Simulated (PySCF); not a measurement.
# B2FH3O: electronic excitations at several levels of theory

Aim: compute the electronic excitations of B2FH3O (`BOBF`) at several levels, and see how far they spread and what each costs.

The runs use PySCF 2.14.0, with density-fitted response routines of our own; the level of theory stands in each step. All values are computed, except where a source is named. Atoms count from 0, in the outputs and in this text.

## Step 1: Starting geometry

7 atoms, charge 0, multiplicity 1; geometry from: GFN2-xTB. The atoms were then displaced at random by about 0.01 Å, so the start is not that level's minimum.

Bonds of the start (Å): B0–O1 1.29, O1–B2 1.29, B2–F3 1.38, B0–H4 1.20, B0–H5 1.16, B2–H6 1.18.

## Step 2: Optimising the geometry at PBE0-D3(BJ)/def2-SVP

The job: settings as JSON, then the geometry in Å.

```
{"job": {"xc": "PBE0", "basis": "def2-SVP", "d3": "d3bj", "grid": 1, "shake": 0.01, "kind": "geom"}, "charge": 0, "multiplicity": 1}
B     -1.215750    -0.430880     0.220440
O     -0.038910     0.007930    -0.062950
B      1.162580     0.407930    -0.281650
F      2.108680     0.285500     0.712300
H     -2.018970     0.342730     0.662800
H     -1.527470    -1.519060    -0.016900
H      1.563800     0.876760    -1.283980
```

The run is started by

```
$ OMP_NUM_THREADS=1 python probes_run.py task.json out
```

This one command runs all jobs of the session in turn.

What it wrote:

```text
step   0  E = -226.26671347  max force = 0.068721
step   1  E = -226.27354869  max force = 0.019833
step   2  E = -226.27180271  max force = 0.022917
step   3  E = -226.27498141  max force = 0.007592
step   4  E = -226.27525798  max force = 0.006043
step   5  E = -226.27550068  max force = 0.000674
step   6  E = -226.27552552  max force = 0.000581
step   7  E = -226.27557359  max force = 0.000559
step   8  E = -226.27557815  max force = 0.000707
step   9  E = -226.27559491  max force = 0.000761
step  10  E = -226.27532379  max force = 0.004440
step  11  E = -226.27562180  max force = 0.002676
step  12  E = -226.27564837  max force = 0.001930
step  13  E = -226.27570765  max force = 0.000862
step  14  E = -226.27571025  max force = 0.000449
optimisation converged
```

Run time: 17 s. Hardware: 1 thread of Arm Neoverse V2, shared host; peak memory 0.31 GiB.

Relaxation path: (the energy doesn't fall at every step)

| step | energy from step 0 (eV) | largest force component (eV/Å) |
| --- | --- | --- |
| 0 | 0.0000 | 3.5338 |
| 1 | -0.1860 | 1.0199 |
| 2 | -0.1385 | 1.1784 |
| 3 | -0.2250 | 0.3904 |
| 4 | -0.2325 | 0.3107 |
| 5 | -0.2391 | 0.0347 |
| 6 | -0.2398 | 0.0299 |
| 7 | -0.2411 | 0.0287 |
| 8 | -0.2412 | 0.0364 |
| 9 | -0.2417 | 0.0391 |
| 10 | -0.2343 | 0.2283 |
| 11 | -0.2424 | 0.1376 |
| 12 | -0.2431 | 0.0992 |
| 13 | -0.2447 | 0.0443 |
| 14 | -0.2448 | 0.0231 |

Close pairs (by a distance rule), those that changed most:

| bond | before (Å) | after (Å) | change (Å) |
| --- | --- | --- | --- |
| B2–F3 | 1.378 | 1.324 | -0.054 |
| B0–H5 | 1.157 | 1.209 | +0.053 |
| B0–O1 | 1.288 | 1.338 | +0.050 |
| O1–B2 | 1.285 | 1.334 | +0.049 |
| B2–H6 | 1.177 | 1.204 | +0.027 |
| B0–H4 | 1.200 | 1.210 | +0.010 |

The end geometry stands in the next job.

| at the end point | value |
| --- | --- |
| point group (found at 0.08 Å tolerance) | Cs |
| rotational constants (GHz, main isotopes) | 42.055, 4.361, 4.097 |
| dipole moment (D) | 0.81 |

## Step 3: Ultraviolet spectrum: wB97X-D/def2-SVPD

The job: settings as JSON, then the geometry in Å.

```
{"job": {"kind": "uv", "xc": "wB97X-D", "basis": "def2-SVPD", "ip": true}, "charge": 0, "multiplicity": 1}
B     -1.243879    -0.519142    -0.036612
O      0.002856    -0.036183     0.008161
B      1.224340     0.500195    -0.008412
F      1.917058     0.546169     1.118433
H     -2.165943     0.236089     0.169253
H     -1.401047    -1.693517    -0.279275
H      1.702078     0.935705    -1.024061
```

Method: TDDFT wB97X-D/def2-SVPD, vertical, gas phase, core orbitals frozen in the response.

What it wrote:

```text
coarse grid: 6208 points
cycle   1  E = -226.3411456533  dE =  3.722e-01  |g| = 6.940e-01  |ddm| = 3.164e+00
cycle   2  E = -226.3267054255  dE =  1.444e-02  |g| = 8.052e-01  |ddm| = 1.356e+00
cycle   3  E = -226.4343566867  dE = -1.077e-01  |g| = 4.091e-02  |ddm| = 5.624e-01
cycle   4  E = -226.4346914453  dE = -3.348e-04  |g| = 3.287e-02  |ddm| = 9.406e-02
cycle   5  E = -226.4348745182  dE = -1.831e-04  |g| = 6.318e-03  |ddm| = 3.063e-02
cycle   6  E = -226.4348832278  dE = -8.710e-06  |g| = 9.830e-04  |ddm| = 1.272e-02
final grid: 61344 points
cycle   7  E = -226.4698930161  dE = -5.279e-05  |g| = 3.520e-03  |ddm| = 9.669e-02
cycle   8  E = -226.4698941202  dE = -1.104e-06  |g| = 3.415e-03  |ddm| = 1.860e-02
cycle   9  E = -226.4698958452  dE = -1.725e-06  |g| = 4.239e-04  |ddm| = 2.274e-03
cycle  10  E = -226.4698958973  dE = -5.209e-08  |g| = 1.640e-04  |ddm| = 1.791e-03
cycle  11  E = -226.4698959029  dE = -5.583e-09  |g| = 7.302e-05  |ddm| = 3.119e-04
cycle  12  E = -226.4698959040  dE = -1.106e-09  |g| = 8.761e-06  |ddm| = 8.908e-05
cycle  13  E = -226.4698959041  dE = -7.128e-11  |g| = 1.847e-06  |ddm| = 3.763e-05
converged SCF energy = -226.4698959041

Static polarisability (au): isotropic 34.175, principal 28.750 29.258 44.518

Singlet excitations
state   eV       nm        f      main configurations
  1   6.1197    202.6   0.00003   H->L 0.97
  2   8.4192    147.3   0.26530   H->L+1 0.95
  3   8.5845    144.4   0.03897   H-1->L+1 0.95
  4   8.6559    143.2   0.03879   H->L+2 0.89
  5   8.8754    139.7   0.14040   H-1->L 0.91
  6   9.4782    130.8   0.03265   H->L+3 0.70, H->L+5 0.21
  7   9.7446    127.2   0.00332   H-2->L+1 0.85
  8   9.8476    125.9   0.00270   H-3->L 0.71, H-5->L 0.12, H-2->L+1 0.09
  9   9.8801    125.5   0.06340   H-2->L 0.67, H-4->L 0.23
 10  10.2423    121.1   0.01185   H-1->L+2 0.78, H-1->L+3 0.10

Triplet excitations (Tamm-Dancoff, eV): 5.6285 7.5026 7.7432 7.7922
Vertical ionisation energy (delta-SCF) = 11.6358 eV
```

It took 11 s on 1 thread of Arm Neoverse V2, shared host; peak memory 0.48 GiB.

Frontier orbitals and where they lie:

| orbital | eV | atoms |
| --- | --- | --- |
| HOMO−3 | -14.40 | O1 35 %, F3 34 %, B0 16 % |
| HOMO−2 | -13.57 | F3 42 %, O1 40 %, B0 8 % |
| HOMO−1 | -12.27 | B2 27 %, O1 27 %, H6 26 % |
| HOMO | -10.87 | B0 31 %, O1 28 %, H4 18 % |
| LUMO | 0.92 | B0 48 %, O1 24 %, H4 11 % |
| LUMO+1 | 1.79 | B2 40 %, O1 27 %, F3 15 % |
| LUMO+2 | 1.93 | B0 49 %, B2 37 % |

With each of the 10 states as a Gaussian band of 0.4 eV half-width at 1/e, the curve within the window shown has maxima at 146 nm (ε 16,000), 127 nm (ε 3,600) L/(mol cm). Beyond the last state computed it falls off for lack of states. The curve at chosen wavelengths:

(nm, ε (L/mol/cm)): (118, 448), (122, 1994), (127, 3566), (131, 3042), (135, 4426), (139, 9292), (144, 15140), (148, 14415), (152, 8679), (157, 2387), (161, 528), (165, 81), (169, 9), (174, 0), (178, 0), (182, 0), (186, 0), (191, 0), (195, 1), (199, 1), (204, 1), (208, 1), (212, 1), (216, 1), (221, 0), (225, 0)

Ground-state properties from the same run:

| property | computed |
| --- | --- |
| dipole moment (D) | 1.01 |
| polarisability (Å³) | 5.06 |
| HOMO–LUMO gap (eV) | 11.79 |
| −ε(HOMO) (eV) | 10.87 |

## Step 4: Ultraviolet spectrum: LC-wPBE/def2-SVPD

The job, as its differences from that of step 3:

```diff
@@ -1,2 +1,2 @@
-{"job": {"kind": "uv", "xc": "wB97X-D", "basis": "def2-SVPD", "ip": true}, "charge": 0, "multiplicity": 1}
+{"job": {"kind": "uv", "xc": "LC-wPBE", "basis": "def2-SVPD", "ip": true}, "charge": 0, "multiplicity": 1}
 B     -1.243879    -0.519142    -0.036612
```

Level: TDDFT LC-wPBE/def2-SVPD, vertical, gas phase, core orbitals frozen in the response.

What it wrote:

```text
coarse grid: 6208 points
cycle   1  E = -226.2545089035  dE =  4.042e-01  |g| = 6.847e-01  |ddm| = 3.038e+00
cycle   2  E = -226.2663088523  dE = -1.180e-02  |g| = 7.176e-01  |ddm| = 1.418e+00
cycle   3  E = -226.3496969537  dE = -8.339e-02  |g| = 4.165e-02  |ddm| = 5.281e-01
cycle   4  E = -226.3502818955  dE = -5.849e-04  |g| = 2.217e-02  |ddm| = 9.947e-02
cycle   5  E = -226.3503724465  dE = -9.055e-05  |g| = 9.487e-03  |ddm| = 3.224e-02
cycle   6  E = -226.3503922556  dE = -1.981e-05  |g| = 1.412e-03  |ddm| = 1.154e-02
cycle   7  E = -226.3503907276  dE =  1.528e-06  |g| = 3.052e-04  |ddm| = 4.441e-03
final grid: 61344 points
cycle   8  E = -226.3958340357  dE = -2.749e-05  |g| = 5.950e-03  |ddm| = 2.942e-02
cycle   9  E = -226.3958328437  dE =  1.192e-06  |g| = 6.277e-03  |ddm| = 9.384e-03
cycle  10  E = -226.3958384777  dE = -5.634e-06  |g| = 2.063e-04  |ddm| = 3.973e-03
cycle  11  E = -226.3958384893  dE = -1.160e-08  |g| = 1.250e-04  |ddm| = 4.910e-04
cycle  12  E = -226.3958384933  dE = -4.025e-09  |g| = 5.300e-05  |ddm| = 1.436e-04
cycle  13  E = -226.3958384940  dE = -6.441e-10  |g| = 1.044e-05  |ddm| = 5.651e-05
converged SCF energy = -226.3958384940

Static polarisability (au): isotropic 33.745, principal 28.492 28.886 43.857

Singlet excitations
state   eV       nm        f      main configurations
  1   6.0827    203.8   0.00003   H->L 0.91
  2   8.6159    143.9   0.03801   H-1->L+2 0.89
  3   8.8634    139.9   0.33662   H->L+2 0.84
  4   8.9985    137.8   0.05050   H->L+1 0.79, H->L+5 0.08
  5   9.3162    133.1   0.13023   H-1->L 0.75, H-2->L 0.11
  6   9.8006    126.5   0.02901   H->L+3 0.55, H->L+5 0.28
  7   9.8339    126.1   0.00662   H-2->L+2 0.80
  8  10.0171    123.8   0.00099   H-3->L 0.66, H-5->L 0.19
  9  10.1361    122.3   0.07581   H-4->L 0.47, H-2->L 0.39
 10  10.6049    116.9   0.01018   H-1->L+1 0.65, H-1->L+3 0.15

Triplet excitations (Tamm-Dancoff, eV): 5.4021 7.5742 7.6916 7.8376
Vertical ionisation energy (delta-SCF) = 11.8089 eV
```

It took 15 s on 1 thread of Arm Neoverse V2, shared host; peak memory 0.47 GiB.

Key values: HOMO -11.77 eV, LUMO 1.26 eV; lowest singlet 6.08 eV.

## Step 5: Ultraviolet spectrum: PBE0/6-31G*

The job, as its differences from that of step 4:

```diff
@@ -1,2 +1,2 @@
-{"job": {"kind": "uv", "xc": "LC-wPBE", "basis": "def2-SVPD", "ip": true}, "charge": 0, "multiplicity": 1}
+{"job": {"kind": "uv", "xc": "PBE0", "basis": "6-31G*"}, "charge": 0, "multiplicity": 1}
 B     -1.243879    -0.519142    -0.036612
```

Method: TDDFT PBE0/6-31G*, vertical, gas phase, core orbitals frozen in the response.

What it wrote:

```text
coarse grid: 6208 points
cycle   1  E = -226.3687779151  dE =  3.364e-01  |g| = 6.763e-01  |ddm| = 2.351e+00
cycle   2  E = -226.2628890289  dE =  1.059e-01  |g| = 1.026e+00  |ddm| = 1.020e+00
cycle   3  E = -226.4487434281  dE = -1.859e-01  |g| = 7.398e-02  |ddm| = 6.499e-01
cycle   4  E = -226.4494792604  dE = -7.358e-04  |g| = 4.255e-02  |ddm| = 6.953e-02
cycle   5  E = -226.4497798341  dE = -3.006e-04  |g| = 2.740e-03  |ddm| = 2.461e-02
cycle   6  E = -226.4497815841  dE = -1.750e-06  |g| = 1.013e-03  |ddm| = 3.306e-03
final grid: 61344 points
cycle   7  E = -226.4367916910  dE = -1.667e-05  |g| = 5.673e-03  |ddm| = 1.409e-02
cycle   8  E = -226.4367840742  dE =  7.617e-06  |g| = 8.749e-03  |ddm| = 8.171e-03
cycle   9  E = -226.4367979320  dE = -1.386e-05  |g| = 5.912e-04  |ddm| = 5.184e-03
cycle  10  E = -226.4367980206  dE = -8.861e-08  |g| = 1.606e-04  |ddm| = 6.286e-04
cycle  11  E = -226.4367980244  dE = -3.810e-09  |g| = 4.653e-05  |ddm| = 1.107e-04
cycle  12  E = -226.4367980248  dE = -3.511e-10  |g| = 7.878e-06  |ddm| = 3.586e-05
converged SCF energy = -226.4367980248

Static polarisability (au): isotropic 27.908, principal 20.517 22.531 40.674

Singlet excitations
state   eV       nm        f      main configurations
  1   6.1666    201.1   0.00002   H->L 1.00
  2   8.3172    149.1   0.08444   H->L+1 0.82, H-1->L 0.17
  3   8.4952    145.9   0.26297   H-1->L 0.80, H->L+1 0.17
  4   8.7051    142.4   0.02751   H-1->L+1 0.99
  5   9.5608    129.7   0.15995   H-2->L 0.94
  6   9.5922    129.3   0.00095   H-3->L 0.56, H-2->L+1 0.36
  7   9.6514    128.5   0.00033   H-2->L+1 0.63, H-3->L 0.33
  8  10.5800    117.2   0.12372   H-4->L 0.95
  9  10.8450    114.3   0.00076   H->L+2 0.96
 10  11.3251    109.5   0.00039   H-5->L 0.89, H-3->L 0.11

Triplet excitations (Tamm-Dancoff, eV): 5.5838 7.2052 7.3322 7.8560
```

It took 2.9 s on 1 thread of Arm Neoverse V2, shared host; peak memory 0.34 GiB.

Key values: HOMO -8.73 eV, LUMO -0.51 eV; lowest singlet 6.17 eV.

## Step 6: Excited states and response: PBE0/def2-SVP

The job, as its differences from that of step 5:

```diff
@@ -1,2 +1,2 @@
-{"job": {"kind": "uv", "xc": "PBE0", "basis": "6-31G*"}, "charge": 0, "multiplicity": 1}
+{"job": {"kind": "uv", "xc": "PBE0", "basis": "def2-SVP"}, "charge": 0, "multiplicity": 1}
 B     -1.243879    -0.519142    -0.036612
```

Level: TDDFT PBE0/def2-SVP, vertical, gas phase, core orbitals frozen in the response.

What it wrote:

```text
coarse grid: 6208 points
cycle   1  E = -226.1572165774  dE =  3.180e-01  |g| = 6.582e-01  |ddm| = 2.699e+00
cycle   2  E = -226.0537029089  dE =  1.035e-01  |g| = 1.007e+00  |ddm| = 1.107e+00
cycle   3  E = -226.2335676256  dE = -1.799e-01  |g| = 7.239e-02  |ddm| = 7.007e-01
cycle   4  E = -226.2342708222  dE = -7.032e-04  |g| = 4.283e-02  |ddm| = 7.391e-02
cycle   5  E = -226.2345777203  dE = -3.069e-04  |g| = 3.180e-03  |ddm| = 2.677e-02
cycle   6  E = -226.2345799183  dE = -2.198e-06  |g| = 1.009e-03  |ddm| = 4.260e-03
final grid: 61344 points
cycle   7  E = -226.2731993675  dE = -2.530e-05  |g| = 6.503e-03  |ddm| = 1.609e-02
cycle   8  E = -226.2731878224  dE =  1.155e-05  |g| = 1.039e-02  |ddm| = 1.029e-02
cycle   9  E = -226.2732073257  dE = -1.950e-05  |g| = 5.259e-04  |ddm| = 6.522e-03
cycle  10  E = -226.2732073978  dE = -7.207e-08  |g| = 1.509e-04  |ddm| = 6.902e-04
cycle  11  E = -226.2732074010  dE = -3.219e-09  |g| = 6.038e-05  |ddm| = 1.277e-04
cycle  12  E = -226.2732074016  dE = -6.008e-10  |g| = 9.657e-06  |ddm| = 4.742e-05
converged SCF energy = -226.2732074016

Static polarisability (au): isotropic 28.971, principal 21.655 23.391 41.867

Singlet excitations
state   eV       nm        f      main configurations
  1   6.0131    206.2   0.00003   H->L 1.00
  2   8.0979    153.1   0.13989   H->L+1 0.93
  3   8.2972    149.4   0.19970   H-1->L 0.92
  4   8.5587    144.9   0.03282   H-1->L+1 0.99
  5   9.4658    131.0   0.14241   H-2->L 0.94
  6   9.5129    130.3   0.00064   H-3->L 0.66, H-2->L+1 0.26
  7   9.5821    129.4   0.00031   H-2->L+1 0.73, H-3->L 0.24
  8  10.0113    123.8   0.00045   H->L+2 0.96
  9  10.3163    120.2   0.12535   H-4->L 0.95
 10  11.2215    110.5   0.03916   H-3->L+1 0.86

Triplet excitations (Tamm-Dancoff, eV): 5.3959 7.0751 7.2433 7.6463
```

Wall time 3.4 s (1 thread of Arm Neoverse V2, shared host); peak memory 0.36 GiB.

This run: HOMO -8.85 eV, LUMO -0.84 eV; lowest singlet 6.01 eV.

## Step 7: TDDFT and polarisability: PBE0/def2-TZVP

The job, as its differences from that of step 6:

```diff
@@ -1,2 +1,2 @@
-{"job": {"kind": "uv", "xc": "PBE0", "basis": "def2-SVP"}, "charge": 0, "multiplicity": 1}
+{"job": {"kind": "uv", "xc": "PBE0", "basis": "def2-TZVP"}, "charge": 0, "multiplicity": 1}
 B     -1.243879    -0.519142    -0.036612
```

Method: TDDFT PBE0/def2-TZVP, vertical, gas phase, core orbitals frozen in the response.

What it wrote:

```text
coarse grid: 6208 points
cycle   1  E = -226.4524713407  dE =  3.483e-01  |g| = 7.118e-01  |ddm| = 2.622e+00
cycle   2  E = -226.3264984009  dE =  1.260e-01  |g| = 1.122e+00  |ddm| = 9.896e-01
cycle   3  E = -226.5343941243  dE = -2.079e-01  |g| = 7.681e-02  |ddm| = 6.799e-01
cycle   4  E = -226.5350138271  dE = -6.197e-04  |g| = 5.566e-02  |ddm| = 6.596e-02
cycle   5  E = -226.5354715283  dE = -4.577e-04  |g| = 3.933e-03  |ddm| = 2.902e-02
cycle   6  E = -226.5354746808  dE = -3.152e-06  |g| = 1.382e-03  |ddm| = 5.725e-03
final grid: 61344 points
cycle   7  E = -226.5369367551  dE = -8.984e-05  |g| = 7.626e-03  |ddm| = 9.800e-02
cycle   8  E = -226.5369236981  dE =  1.306e-05  |g| = 1.177e-02  |ddm| = 1.181e-02
cycle   9  E = -226.5369456325  dE = -2.193e-05  |g| = 8.342e-04  |ddm| = 5.713e-03
cycle  10  E = -226.5369457838  dE = -1.512e-07  |g| = 1.475e-04  |ddm| = 8.341e-04
cycle  11  E = -226.5369457877  dE = -3.934e-09  |g| = 6.063e-05  |ddm| = 2.079e-04
cycle  12  E = -226.5369457884  dE = -6.506e-10  |g| = 1.550e-05  |ddm| = 4.590e-05
converged SCF energy = -226.5369457884

Static polarisability (au): isotropic 32.872, principal 26.587 27.585 44.442

Singlet excitations
state   eV       nm        f      main configurations
  1   5.9745    207.5   0.00003   H->L 0.99
  2   7.9023    156.9   0.17738   H->L+1 0.98
  3   8.2111    151.0   0.13218   H-1->L 0.98
  4   8.4648    146.5   0.03390   H-1->L+1 0.98
  5   8.9697    138.2   0.00392   H->L+2 0.94
  6   9.3601    132.5   0.10379   H-2->L 0.94
  7   9.4654    131.0   0.00061   H-3->L 0.56, H-2->L+1 0.37
  8   9.5209    130.2   0.00035   H-2->L+1 0.61, H-3->L 0.35
  9   9.7404    127.3   0.05846   H->L+3 0.91
 10  10.0815    123.0   0.00034   H->L+4 0.90

Triplet excitations (Tamm-Dancoff, eV): 5.3591 6.9896 7.2165 7.5373
```

Wall time 8 s (1 thread of Arm Neoverse V2, shared host); peak memory 0.53 GiB.

Key values: HOMO -8.90 eV, LUMO -0.96 eV; lowest singlet 5.97 eV.

## Step 8: Excited states and response: PBE0/aug-cc-pVDZ

The job, as its differences from that of step 7:

```diff
@@ -1,2 +1,2 @@
-{"job": {"kind": "uv", "xc": "PBE0", "basis": "def2-TZVP"}, "charge": 0, "multiplicity": 1}
+{"job": {"kind": "uv", "xc": "PBE0", "basis": "aug-cc-pVDZ"}, "charge": 0, "multiplicity": 1}
 B     -1.243879    -0.519142    -0.036612
```

Level: TDDFT PBE0/aug-cc-pVDZ, vertical, gas phase, core orbitals frozen in the response.

What it wrote:

```text
coarse grid: 6208 points
cycle   1  E = -226.3775761995  dE =  3.669e-01  |g| = 6.473e-01  |ddm| = 6.539e+00
cycle   2  E = -226.2636929315  dE =  1.139e-01  |g| = 1.027e+00  |ddm| = 2.108e+00
cycle   3  E = -226.4515983306  dE = -1.879e-01  |g| = 7.376e-02  |ddm| = 1.163e+00
cycle   4  E = -226.4522960388  dE = -6.977e-04  |g| = 4.634e-02  |ddm| = 1.430e-01
cycle   5  E = -226.4526464203  dE = -3.504e-04  |g| = 3.948e-03  |ddm| = 5.762e-02
cycle   6  E = -226.4526497690  dE = -3.349e-06  |g| = 1.169e-03  |ddm| = 1.036e-02
final grid: 61344 points
cycle   7  E = -226.4592728756  dE = -2.686e-05  |g| = 5.920e-03  |ddm| = 8.635e-02
cycle   8  E = -226.4592641214  dE =  8.754e-06  |g| = 9.296e-03  |ddm| = 1.994e-02
cycle   9  E = -226.4592794889  dE = -1.537e-05  |g| = 6.508e-04  |ddm| = 1.092e-02
cycle  10  E = -226.4592796001  dE = -1.112e-07  |g| = 1.129e-04  |ddm| = 1.739e-03
cycle  11  E = -226.4592796017  dE = -1.649e-09  |g| = 6.061e-05  |ddm| = 2.120e-04
cycle  12  E = -226.4592796023  dE = -5.916e-10  |g| = 1.112e-05  |ddm| = 8.519e-05
converged SCF energy = -226.4592796023

Static polarisability (au): isotropic 34.998, principal 28.963 29.460 46.570

Singlet excitations
state   eV       nm        f      main configurations
  1   5.9211    209.4   0.00003   H->L 0.98
  2   7.6735    161.6   0.17360   H->L+1 0.98
  3   8.0934    153.2   0.03501   H->L+2 0.95
  4   8.1355    152.4   0.11549   H-1->L 0.97
  5   8.3441    148.6   0.02568   H-1->L+1 0.94
  6   8.5521    145.0   0.02697   H->L+3 0.86, H->L+6 0.10
  7   8.8325    140.4   0.00051   H->L+4 0.86, H->L+6 0.09
  8   9.0591    136.9   0.00026   H->L+6 0.44, H->L+5 0.33, H->L+3 0.09
  9   9.0852    136.5   0.00117   H->L+5 0.57, H->L+6 0.32
 10   9.3319    132.9   0.09541   H-2->L 0.84

Triplet excitations (Tamm-Dancoff, eV): 5.3061 6.8474 7.1622 7.4257
```

Run time: 6.6 s. Hardware: 1 thread of Arm Neoverse V2, shared host; peak memory 0.5 GiB.

This run: HOMO -8.90 eV, LUMO -1.07 eV; lowest singlet 5.92 eV.

## Step 9: Ultraviolet spectrum: PBE0/aug-cc-pVTZ

The job, as its differences from that of step 8:

```diff
@@ -1,2 +1,2 @@
-{"job": {"kind": "uv", "xc": "PBE0", "basis": "aug-cc-pVDZ"}, "charge": 0, "multiplicity": 1}
+{"job": {"kind": "uv", "xc": "PBE0", "basis": "aug-cc-pVTZ"}, "charge": 0, "multiplicity": 1}
 B     -1.243879    -0.519142    -0.036612
```

With the program's defaults for keys left out, this is: TDDFT PBE0/aug-cc-pVTZ, vertical, gas phase, core orbitals frozen in the response.

What it wrote:

```text
coarse grid: 6208 points
cycle   1  E = -226.4500394211  dE =  3.484e-01  |g| = 7.079e-01  |ddm| = 5.325e+00
cycle   2  E = -226.3254808455  dE =  1.246e-01  |g| = 1.120e+00  |ddm| = 1.899e+00
cycle   3  E = -226.5306613437  dE = -2.052e-01  |g| = 7.523e-02  |ddm| = 1.139e+00
cycle   4  E = -226.5312398169  dE = -5.785e-04  |g| = 5.576e-02  |ddm| = 1.307e-01
cycle   5  E = -226.5316916548  dE = -4.518e-04  |g| = 4.177e-03  |ddm| = 5.572e-02
cycle   6  E = -226.5316951122  dE = -3.457e-06  |g| = 1.472e-03  |ddm| = 8.693e-03
final grid: 61344 points
cycle   7  E = -226.5296861863  dE = -1.013e-04  |g| = 7.686e-03  |ddm| = 1.713e-01
cycle   8  E = -226.5296726466  dE =  1.354e-05  |g| = 1.196e-02  |ddm| = 2.194e-02
cycle   9  E = -226.5296952690  dE = -2.262e-05  |g| = 8.122e-04  |ddm| = 1.276e-02
cycle  10  E = -226.5296954121  dE = -1.432e-07  |g| = 1.461e-04  |ddm| = 1.564e-03
cycle  11  E = -226.5296954164  dE = -4.281e-09  |g| = 4.581e-05  |ddm| = 2.911e-04
cycle  12  E = -226.5296954169  dE = -5.143e-10  |g| = 8.915e-06  |ddm| = 8.955e-05
converged SCF energy = -226.5296954169

Static polarisability (au): isotropic 35.093, principal 29.180 29.768 46.331

Singlet excitations
state   eV       nm        f      main configurations
  1   5.9455    208.5   0.00002   H->L 0.98
  2   7.6936    161.2   0.17025   H->L+1 0.98
  3   8.0372    154.3   0.03071   H->L+2 0.94
  4   8.1499    152.1   0.11114   H-1->L 0.97
  5   8.3659    148.2   0.02773   H-1->L+1 0.93
  6   8.5218    145.5   0.02504   H->L+3 0.84, H->L+6 0.10
  7   8.7906    141.0   0.00068   H->L+4 0.89
  8   8.9947    137.8   0.00068   H->L+6 0.56, H->L+5 0.21, H->L+3 0.11
  9   9.0306    137.3   0.00286   H->L+5 0.72, H->L+6 0.21
 10   9.3180    133.1   0.08206   H-2->L 0.85

Triplet excitations (Tamm-Dancoff, eV): 5.3249 6.9068 7.1982 7.4491
```

Wall time 19 s (1 thread of Arm Neoverse V2, shared host); peak memory 0.79 GiB.

This run: HOMO -8.91 eV, LUMO -1.05 eV; lowest singlet 5.95 eV.

[end of part 1 of 2]
